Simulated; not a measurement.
# SbAs: the cost of one run

Computed with an electronic-structure code (DFT PBE+D3(BJ), scalar-relativistic, plane waves, PAW, unless a step's input says otherwise).

2 further runs of the same task are left out: 2 set aside as unsound or not needed.

### 1 The structure to begin with

The structure is trigonal, space group P3m1 (No. 156). Conventional cell: a = 3.732 Å, b = 3.732 Å, c = 28.000 Å, α = 90.00°, β = 90.00°, γ = 120.00°. As (site symmetry 3m) is surrounded by 3 Sb at 2.58 Å. Sb (site symmetry 3m) is surrounded by 3 As at 2.58 Å.

Coordinates:

```cif
data_structure
_symmetry_space_group_name_H-M 'P 1'
_symmetry_Int_Tables_number 1
_cell_length_a 3.7321
_cell_length_b 3.7321
_cell_length_c 28.0000
_cell_angle_alpha 90.000
_cell_angle_beta 90.000
_cell_angle_gamma 120.000
_cell_volume 337.75
loop_
_atom_site_label
_atom_site_type_symbol
_atom_site_fract_x
_atom_site_fract_y
_atom_site_fract_z
_atom_site_occupancy
As1 As 0.33333 0.66667 0.52534 1
Sb1 Sb 0.66667 0.33333 0.47466 1
```

### 7 The grid

Atoms count from 1 in the order of the input.

The upper layer of a bilayer is slid over the lower one; relaxed at each slide: the heights of all atoms; the origin of the map has Sb4 above As1.

First coordinate, slide of the upper layer along the first cell vector, from Sb4 above As1: 6 values from 0.000 to 0.833, periodic. Second coordinate, slide of the upper layer along the second cell vector, from Sb4 above As1: 6 values from 0.000 to 0.833, periodic.

Relaxed at each point: the heights of all atoms. Points are written as (first, second).

The two vectors of the plane (Å): (3.824, 0.000, 0.000); (-1.912, 3.311, 0.000).

(The set-up runs are not shown.)

### 8 Point (0/6, 0/6) of the map's two axes

input.yaml reads:

```yaml
crystal:
  lattice:
    - [3.8235740955, 0.0, 0.0]
    - [-1.9117870477, 3.3113122999, 0.0]
    - [0.0, 0.0, 20.5389605905]
  atoms:
    - { symbol: As, position: [0.3333333333, 0.6666666667, 0.293076189] }
    - { symbol: Sb, position: [0.6666666667, 0.3333333333, 0.2190957999] }
    - { symbol: As, position: [0.0, 1.0, 0.5658251565] }
    - { symbol: Sb, position: [0.3333333333, 0.6666666667, 0.4918447674] }
basis:
  ecutwfc: 420
kpoints:
  mp_grid: { grid: [9, 9, 1] }
hamiltonian:
  xc: pbe
  dispersion: d3bj
scf:
  occupations: { method: gaussian, width: 0.05 }
output:
  forces: true
  eigenvalues: true
relax:
  adjacent_minimum: "off"
  f_tol: 0.003
  max_steps: 20
  constraints: [{ site: 1 }, { sites: [0, 2, 3], fix: xy }]
efield:
  axis: 3
  dipole_correction: true
  ramp_width: 0.04
```

Launch:

```console
$ dft run input.yaml --threads 1 --pin off --max-ram 3072MiB --backend cpu --events-out ev --progress --plain --runs-dir out
```

Q: Estimate wall time and peak memory on 1 thread of Arm Neoverse V1, shared host.

About 80 s, with a peak of 0.46 GiB.
